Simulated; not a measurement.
# NaTi2: a trial structure relaxed, part 2 of 3

The task: take a trial cell of NaTi2 to zero force and stress.

DFT PBE, scalar-relativistic, plane waves, PAW. Earlier steps stand in the parts before.

**4. Spin check on a coarse mesh**

Contents of input.yaml:

```yaml
crystal:
  lattice:
    - [0.0, 4.0110409317, 4.0110409317]
    - [4.0110409317, 0.0, 4.0110409317]
    - [4.0110409317, 4.0110409317, 0.0]
  atoms:
    - { symbol: Na, position: [0.0, 0.0, 0.0] }
    - { symbol: Na, position: [0.25, 0.25, 0.25] }
    - { symbol: Ti, position: [0.625, 0.625, 0.625], spin: 1.0 }
    - { symbol: Ti, position: [0.125, 0.625, 0.625], spin: 1.0 }
    - { symbol: Ti, position: [0.625, 0.625, 0.125], spin: 1.0 }
    - { symbol: Ti, position: [0.625, 0.125, 0.625], spin: 1.0 }
basis:
  ecutwfc: 420
kpoints:
  mp_grid: { grid: [4, 4, 4] }
hamiltonian:
  xc: pbe
scf:
  occupations: { method: gaussian, width: 0.1 }
  lower_state_search: "off"
output:
  forces: true
  stress: true
  eigenvalues: true
  populations: true
magnetization:
  spin_polarized: true
```

Command:

```bash
dft run input.yaml --threads 1 --pin off --max-ram 2048MiB --backend cpu --events-out ev --progress --plain --runs-dir out
```

Standard output, cut to the lines that bear on the results:

```text
[...]
SCF converged after 13 iterations
Magnetization: 3.3052 μB (34.6526 up, 31.3474 down)
Absolute magnetization: 3.3096 μB (∫|ρ↑−ρ↓|, with the PAW one-centre terms)
Spin contamination: 0.0341 ħ² per cell (⟨S²⟩ above its minimum at these occupations)
[...]
        0.000000       0.000000       1.005317
  P = ⅓ Tr σ = 1.0053 GPa (10.053 kbar)
--- Band table (eV; the first three rows and the last of 16) ---
[...]
--- Löwdin populations: 6 sites ---
  site symbol       q [e]    m [muB]
     0     Na      8.7815    -0.0087
     1     Na      8.7815    -0.0087
     2     Ti     11.9715     0.8033
     3     Ti     11.9715     0.8033
     4     Ti     11.9715     0.8033
     5     Ti     11.9715     0.8033
  spilling = 0.008348 (of n_electrons = 66.000000)
```

Wall time 10 s (1 thread of Arm Neoverse V1, shared host); peak memory 0.41 GiB.

By site:

```
atom  moment in the atom's sphere (μB)  Löwdin electrons
 Na1                              0.01              8.78
 Na2                              0.01              8.78
 Ti3                              0.63             11.97
 Ti4                              0.63             11.97
 Ti5                              0.63             11.97
 Ti6                              0.63             11.97
```

The Löwdin counts miss 0.55 of the 66 electrons, which the atomic orbitals do not span, so they are no charges.

The same cell is solved with trial moments on Ti. The largest site moment that stays is 0.63 μB and the cell's total 3.31 μB. The workflow keeps spin only above 0.25 μB on a site, so spin is kept from here on.

(Continued in part 3 of 3.)
